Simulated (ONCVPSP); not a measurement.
**Pseudopotential generation for Cu: ONCV, PBE**

Task: generate the file, and judge it by its errors in other configurations, its logarithmic derivatives, its ghosts and its cutoff.

Method: ONCVPSP 4.0.1.1 (patched build), PBE, scalar-relativistic.

## (1) Starting point

The settings as typed:

- element: copper (Cu, Z = 29)
- type: optimised norm-conserving Vanderbilt (ONCV)
- frozen core: [Ne]
- valence charge: 19
- reference configuration: 3s2 3p6 3d10 4s1
- partial waves: 3s+4s: rc 1.30 bohr, ncon 4, nbas 7, qcut 6.5 1/bohr, 2 projectors; 3p: rc 1.05 bohr, ncon 3, nbas 6, qcut 9.5 1/bohr, 3 projectors, debl 0.9 Ha; 3d: rc 1.40 bohr, ncon 4, nbas 9, qcut 8.1 1/bohr, 3 projectors, debl 2.7 Ha
- local potential: polynomial inside 0.80 bohr (lpopt 5, dvloc0 0 Ha)
- core correction: not asked for

## (2) Generation

The input, Cu.dat:

```
# ATOM AND REFERENCE CONFIGURATION
# atsym  z   nc   nv     iexc    psfile
  Cu 29.00    3    4        4      upf
#
#   n    l    f
    1    0    2.00
    2    0    2.00
    2    1    6.00
    3    0    2.00
    3    1    6.00
    3    2   10.00
    4    0    1.00
#
# PSEUDOPOTENTIAL AND OPTIMIZATION
# lmax
    2
#
#   l,   rc,      ep,       ncon, nbas, qcut
    0    1.30    0.00    4    7    6.50
    1    1.05    0.00    3    6    9.50
    2    1.40    0.00    4    9    8.10
#
# LOCAL POTENTIAL
# lloc, lpopt,  rc(5),   dvloc0
    4    5    0.80    0.00
#
# VANDERBILT-KLEINMAN-BYLANDER PROJECTORs
# l, nproj, debl
    0    2    0.70
    1    3    0.90
    2    3    2.70
#
# MODEL CORE CHARGE
# icmod, fcfact, rcfact
    0    0.00    0.00
#
# LOG DERIVATIVE ANALYSIS
# epsh1, epsh2, depsh
   -6.00    5.00    0.04
#
# OUTPUT GRID
# rlmax, drl
    6.00    0.01
#
# TEST CONFIGURATIONS
# ncnf
    4
# nvcnf
#   n    l    f
    4
    3    0    2.00
    3    1    6.00
    3    2   10.00
    4    0    0.00
#
    4
    3    0    2.00
    3    1    6.00
    3    2    9.00
    4    0    0.00
#
    4
    3    0    2.00
    3    1    6.00
    3    2    8.00
    4    0    0.00
#
    4
    3    0    1.00
    3    1    6.00
    3    2   10.00
    4    0    1.00
#
```

The run is started by

```sh
$ oncvpsp.x < Cu.dat > Cu.out
```

The output, Cu.out (without the consistency checks and plot data):

```text
ONCVPSP  (Optimized Norm-Conservinng Vanderbilt PSeudopotential)
scalar-relativistic version 4.0.1.1, modified

#   n    l    f        energy (Ha)
    1    0    2.00    -3.2527452E+02
    2    0    2.00    -3.9045224E+01
    2    1    6.00    -3.3698282E+01
    3    0    2.00    -4.2152924E+00
    3    1    6.00    -2.6512387E+00
    3    2   10.00    -1.8516466E-01
    4    0    1.00    -1.6941097E-01

Reference configufation results
  iterations    31
  all-electron total energy (Ha)   -1.65484922D+03

Begin loop to  construct optimized pseudo wave functions
and semi-local pseudopoentials for all angular momenta

Calculating optimized projector #   1

 for l=   0

    Fraction of norm inside rc  0.968939
    Optimizing pswf for qcut=   6.48 a_B^-1,  ecut=  21.02 Ha
    Residual kinetic energy error=  5.76D-05 Ha

    Energy error per electron        Cutoff
         Ha          eV             Ha
         0.01000     0.27211       12.74
         0.00100     0.02721       16.29
         0.00010     0.00272       19.90
         0.00001     0.00027       68.90

Calculating optimized projector #   2

 for l=   0

    Fraction of norm inside rc  0.041929
    Optimizing pswf for qcut=   6.48 a_B^-1,  ecut=  21.02 Ha
    Residual kinetic energy error=  1.75D-04 Ha

    Energy error per electron        Cutoff
         Ha          eV             Ha
         0.01000     0.27211        8.64
         0.00100     0.02721       12.54
         0.00010     0.00272       27.59
         0.00001     0.00027       90.71

WARNING wellstate: negative energy specified for n= 4 l=  1
WARNING scattering state with energy  0.25000000
WARNING will be used for the first projector

   Wellstate for l =  1  n =  4
     eigenvalue =   0.2500
     asymptotic potential =   0.7500
     half-point radius =  3.4994

   Wellstate for l =  1  n =  5
     eigenvalue =   1.1500
     asymptotic potential =   1.6500
     half-point radius =  3.9894

Calculating optimized projector #   1

 for l=   1

    Fraction of norm inside rc  0.847228
    Optimizing pswf for qcut=   9.52 a_B^-1,  ecut=  45.27 Ha
    Residual kinetic energy error=  1.95D-04 Ha

    Energy error per electron        Cutoff
         Ha          eV             Ha
         0.01000     0.27211       32.80
         0.00100     0.02721       40.31
         0.00010     0.00272       56.96
         0.00001     0.00027      134.18

Calculating optimized projector #   2

 for l=   1

    Fraction of norm inside rc  0.034096
    Optimizing pswf for qcut=   9.52 a_B^-1,  ecut=  45.27 Ha
    Residual kinetic energy error=  2.98D-05 Ha

    Energy error per electron        Cutoff
         Ha          eV             Ha
         0.01000     0.27211       24.53
         0.00100     0.02721       34.05
         0.00010     0.00272       41.84
         0.00001     0.00027       50.46

Calculating optimized projector #   3

 for l=   1

    Fraction of norm inside rc  0.028437
    Optimizing pswf for qcut=   9.52 a_B^-1,  ecut=  45.27 Ha
    Residual kinetic energy error=  3.49D-05 Ha

    Energy error per electron        Cutoff
         Ha          eV             Ha
         0.01000     0.27211       24.81
         0.00100     0.02721       34.44
         0.00010     0.00272       42.24
         0.00001     0.00027       51.15

   Wellstate for l =  2  n =  5
     eigenvalue =   2.5148
     asymptotic potential =   3.0148
     half-point radius =  3.1834

   Wellstate for l =  2  n =  6
     eigenvalue =   5.2148
     asymptotic potential =   5.7148
     half-point radius =  2.9614

Calculating optimized projector #   1

 for l=   2

    Fraction of norm inside rc  0.784724
    Optimizing pswf for qcut=   8.10 a_B^-1,  ecut=  32.78 Ha
    Residual kinetic energy error=  7.29D-03 Ha

    Energy error per electron        Cutoff
         Ha          eV             Ha
         0.01000     0.27211       31.70
         0.00100     0.02721      130.57
         0.00010     0.00272      164.94
         0.00001     0.00027      287.34

Calculating optimized projector #   2

 for l=   2

    Fraction of norm inside rc  0.096897
    Optimizing pswf for qcut=   8.10 a_B^-1,  ecut=  32.78 Ha
    Residual kinetic energy error=  1.44D-02 Ha

    Energy error per electron        Cutoff
         Ha          eV             Ha
         0.01000     0.27211       34.41
         0.00100     0.02721      113.25
         0.00010     0.00272      192.12
         0.00001     0.00027      214.78

Calculating optimized projector #   3

 for l=   2

    Fraction of norm inside rc  0.116024
    Optimizing pswf for qcut=   8.10 a_B^-1,  ecut=  32.78 Ha
    Residual kinetic energy error=  5.06D-02 Ha

    Energy error per electron        Cutoff
         Ha          eV             Ha
         0.01000     0.27211       39.18
         0.00100     0.02721       95.26
         0.00010     0.00272      238.00
         0.00001     0.00027      285.18

Construct Vanderbilt / Kleinmman-Bylander projectors

B matrix Hermiticity error, ll=   0
   1   2    4.1711E-04

  Orthonormal projector coefficients  1.3657E+01  2.2606E+00

B matrix Hermiticity error, ll=   1
   1   2    3.3546E-04
   1   3   -4.1678E-04
   2   3    2.7631E-05

  Orthonormal projector coefficients  8.7433E+00  6.3681E+00  1.6970E+00

B matrix Hermiticity error, ll=   2
   1   2   -2.7397E-04
   1   3    3.9089E-04
   2   3    1.6131E-04

  Orthonormal projector coefficients -1.4618E+02 -7.6667E+00 -5.0638E+00

Pseudoatom total energy -188.104679

Diagnostic tests using Vanderbilt-Kleinman-Bylander pseudopotentials
  1 or more projectors used as specified by nproj input data

   l    rcore       rmatch      e in        delta e   norm test  slope test

   0   1.3049077   1.3445275  -4.2152924   0.0000074   1.0002396   1.0002141
   0   1.3049077   1.3445275  -0.1694110   0.0000038   1.0000360   1.0000281

   1   1.0520890   1.0840327  -2.6512387  -0.0000111   1.0001899   1.0002145
   1   1.0520890   1.0840327   0.2500000   0.0001667   1.0004288   1.0004288
   1   1.0520890   1.0840327   1.1500000   0.0002241   1.0004708   1.0004708

   2   1.4020244   1.4445929  -0.1851647  -0.0000046   1.0001846   1.0001890
   2   1.4020244   1.4445929   2.5148353   0.0000671   1.0003195   1.0003195
   2   1.4020244   1.4445929   5.2148353   0.0001358   1.0001736   1.0001736

 Testing for bound ghosts
   n   l    E NL Schr. Eq   E Basis Diag.   E Cutoff

   1   0       -4.215285       -4.215283    111.89
   2   0       -0.169407       -0.029229    111.89

   2   1       -2.651250       -2.651026    201.53

       2                      -20.536407    282.04  WARNING - GHOST(-)
   3   2       -0.185169       -0.181029    282.04

 Testing for highly-localized positive-energy ghosts
       l    <radius>/rc     E Basis Diag.   E Cutoff

       2        0.341854       91.435878    282.04  WARNING - GHOST(+)

       2        0.322784      143.427201    282.04  WARNING - GHOST(+)

Test configuration 0

   n   l     f        eae           eps        diff
   1   0  2.0000 -325.27451999
   2   0  2.0000  -39.04522397
   2   1  6.0000  -33.69828223
   3   0  2.0000   -4.21529237   -4.21528500    7.37D-06
   3   1  6.0000   -2.65123870   -2.65124985   -1.11D-05
   3   2 10.0000   -0.18516466   -0.18516929   -4.62D-06
   4   0  1.0000   -0.16941097   -0.16940718    3.79D-06

    Total energies and differences
      AE_ref= -1.65484922D+03  AE_tst= -1.65484922D+03  dif=  0.00D+00
      PS_ref= -1.88104679D+02  PS_tst= -1.88104679D+02  dif=  2.87D-11
      PSP excitation error= -2.87D-11

Test configuration 1

   n   l     f        eae           eps        diff
   1   0  2.0000 -325.59186900
   2   0  2.0000  -39.35290449
   2   1  6.0000  -34.00678728
   3   0  2.0000   -4.53200588   -4.53230321   -2.97D-04
   3   1  6.0000   -2.96913099   -2.96889305    2.38D-04
   3   2 10.0000   -0.50194273   -0.50254485   -6.02D-04

    Total energies and differences
      AE_ref= -1.65484922D+03  AE_tst= -1.65454971D+03  dif=  3.00D-01
      PS_ref= -1.88104679D+02  PS_tst= -1.87805474D+02  dif=  2.99D-01
      PSP excitation error=  3.08D-04

Test configuration 2

   n   l     f        eae           eps        diff
   1   0  2.0000 -326.21755518
   2   0  2.0000  -39.99094519
   2   1  6.0000  -34.64342349
   3   0  2.0000   -5.15541721   -5.15479046    6.27D-04
   3   1  6.0000   -3.58743895   -3.58712586    3.13D-04
   3   2  9.0000   -1.08881248   -1.08719803    1.61D-03

    Total energies and differences
      AE_ref= -1.65484922D+03  AE_tst= -1.65376575D+03  dif=  1.08D+00
      PS_ref= -1.88104679D+02  PS_tst= -1.87021443D+02  dif=  1.08D+00
      PSP excitation error=  2.33D-04

Test configuration 3

psatom: WARNING lschvkbb convergence error n,l,iter=   3   2   3
ea(ii),et,emin,emax -1.851693E-01 -2.036862E-01 -2.036862E-01 -2.036862E-01
run_config: WARNING for fully non-local PS atom, stg. 1
 WARNING no output for configuration 4

Test configuration 4

   n   l     f        eae           eps        diff
   1   0  2.0000 -326.01798412
   2   0  2.0000  -39.67182479
   2   1  6.0000  -34.33460097
   3   0  1.0000   -4.80149043   -4.85438145   -5.29D-02
   3   1  6.0000   -3.23221452   -3.26784852   -3.56D-02
   3   2 10.0000   -0.72857784   -0.72835432    2.24D-04
   4   0  1.0000   -0.50270276   -0.50352892   -8.26D-04

    Total energies and differences
      AE_ref= -1.65484922D+03  AE_tst= -1.65035718D+03  dif=  4.49D+00
      PS_ref= -1.88104679D+02  PS_tst= -1.83585398D+02  dif=  4.52D+00
      PSP excitation error= -2.72D-02
```

It took 4.9 s on 1 thread of Neoverse-V1, shared host.

The projector energies used in the p channel were -2.651, 0.250, 1.150 Ha; the program set a typed value aside.

Partial waves on a coarse radial grid (AE all-electron, PS pseudo):

```tsv
r (bohr)	3s AE	3s PS	3p AE	3p PS
0.070	-0.0317	0.2312	-0.4811	0.0425
0.140	-0.6702	0.4526	-0.6386	0.1632
0.210	-0.5603	0.6551	-0.3337	0.3433
0.280	-0.0636	0.8308	0.1370	0.5561
0.350	0.4759	0.9736	0.5774	0.7719
0.420	0.8999	1.0793	0.9084	0.9633
0.490	1.1687	1.1463	1.1174	1.1099
0.560	1.2983	1.1757	1.2209	1.2005
0.630	1.3216	1.1704	1.2440	1.2326
0.700	1.2735	1.1350	1.2116	1.2123
0.770	1.1826	1.0753	1.1444	1.1514
0.840	1.0698	0.9969	1.0574	1.0641
0.910	0.9493	0.9060	0.9615	0.9648
0.980	0.8304	0.8084	0.8639	0.8643
1.050	0.7183	0.7092	0.7690	0.7689
1.120	0.6160	0.6132	0.6798	0.6796
1.190	0.5246	0.5241	0.5974	0.5973
1.260	0.4443	0.4442	0.5228	0.5227
1.330	0.3745	0.3745	0.4557	0.4556
1.400	0.3146	0.3145	0.3961	0.3960
1.470	0.2634	0.2633	0.3434	0.3434
1.540	0.2200	0.2199	0.2971	0.2971
1.610	0.1832	0.1832	0.2566	0.2566
1.680	0.1524	0.1523	0.2213	0.2213
1.750	0.1265	0.1264	0.1907	0.1906
1.820	0.1049	0.1048	0.1641	0.1640
```

## (3) Transferability, from the output's test configurations

1 test gave no usable energy difference (3s2 3p6 3d8 4s0).

Excitation and ionisation energies from 3s2 3p6 3d10 4s1, with the error of the potential.

```csv
valence configuration,charge,ΔE all-electron (eV),error AE − PS (meV)
3s2 3p6 3d10 4s0,+1,8.150,+8.4
3s2 3p6 3d9 4s0,+2,29.483,+6.3
3s1 3p6 3d10 4s1,+1,122.236,-740
```

## (4) Scattering by logarithmic derivatives

Taken from the files of the generation run. The phase is arctan(r·R′/R) of the radial function R, unwrapped, with energies in Ha. A pole is an energy at which the radial function vanishes at the test radius. The pseudo phase is shifted by a multiple of π to meet the all-electron one at the reference energy. Levels narrower than the energy grid can be missing from the poles. The last column is the largest difference on the grid between −0.5 and +0.5 Ha.

| channel | radius (bohr) | reference (Ha) | poles AE | poles PS | window around the reference with phases within 0.05 rad (Ha) | largest difference near zero (rad) |
| --- | --- | --- | --- | --- | --- | --- |
| s | 1.32 | -0.17 | -3.81 | -3.81 | the whole range | 0.000 |
| p | 1.06 | -2.65 | -0.95 | -0.95 | the whole range | 0.000 |
| d | 1.42 | -0.19 | 0.42 | 0.42 | the whole range | 0.000 |

Phases (rad) along the scan:

```tsv
E (Ha)	d AE	d PS	p AE	p PS
-5.96	1.321	1.324	0.928	0.928
-5.40	1.306	1.308	0.777	0.777
-4.84	1.287	1.289	0.516	0.516
-4.28	1.264	1.266	0.053	0.053
-3.72	1.234	1.236	-0.551	-0.551
-3.16	1.194	1.196	-0.998	-0.998
-2.60	1.137	1.139	-1.251	-1.251
-2.04	1.044	1.046	-1.401	-1.401
-1.48	0.860	0.862	-1.501	-1.501
-0.92	0.341	0.343	-1.574	-1.574
-0.36	-0.878	-0.878	-1.633	-1.633
0.20	-1.460	-1.460	-1.684	-1.684
0.76	-1.694	-1.694	-1.732	-1.732
1.32	-1.863	-1.862	-1.779	-1.779
1.88	-2.057	-2.057	-1.830	-1.830
2.44	-2.373	-2.373	-1.887	-1.887
3.00	-2.967	-2.967	-1.954	-1.954
3.56	-3.685	-3.685	-2.040	-2.040
4.12	-4.106	-4.106	-2.153	-2.153
4.68	-4.318	-4.318	-2.311	-2.311
```

## (5) Convergence and ghost test

Read off the output, the cutoffs (Ha) at which the residual kinetic energy of the hardest occupied pseudo-wave falls to 1 and 0.1 mHa per electron: 131 Ha and 165 Ha.

The program's own ghost test: GHOST(-) flagged for d at -558.8 eV; GHOST(+) flagged for d at 2488.1 eV, d at 3902.9 eV.

Cutoff (Ha) at which the first wave of each channel reaches a given error (Ha per electron):

```tsv
error	s	p	d
1.0e-02	12.7	32.8	31.7
3.2e-03	14.6	36.9	49.4
1.0e-03	16.3	40.3	130.6
3.2e-04	17.8	43.8	153.1
1.0e-04	19.9	57.0	164.9
3.2e-05	42.0	95.4	203.7
1.0e-05	68.9	134.2	287.3
```

## (6) Summary of results

| quantity | value |
| --- | --- |
| cutoffs for 1 and 0.1 mHa per electron, occupied waves | 131 Ha and 165 Ha |
| bound ghosts | d at -558.82 eV |
| GHOST(+) flags | d at 2488 eV, d at 3903 eV |
| largest test error (AE − PS) | -740 meV, for 3s1 3p6 3d10 4s1 (1 test unsolved) |
| largest phase difference near zero energy, channels read | 0.000 rad |
| projector energies reset by the program | p: -2.651, 0.250, 1.150 Ha |

What this shows: A bound ghost (d) makes it unfit for use: electrons can fall into a state that the atom doesn't have. The worst unpolarised test, 3s1 3p6 3d10 4s1, is off by 740 meV on 122.2 eV; by total energies transferability rates as poor. That test lies far up in energy; among those under 40 eV, nearer to bonding, the largest error is 8.4 meV. Of the tests 1 gave no usable energy difference, which is a warning in itself. It counts as very hard, with 131 Ha needed at the looser tolerance. At the looser tolerance the 3d wave is the slowest; 3p needs 40 Ha. Near zero energy the phases of the channels with partial waves agree within 0.001 rad. The program also flags highly localised states, GHOST(+) (d). These are tests on the free atom; a crystal test is still owed.
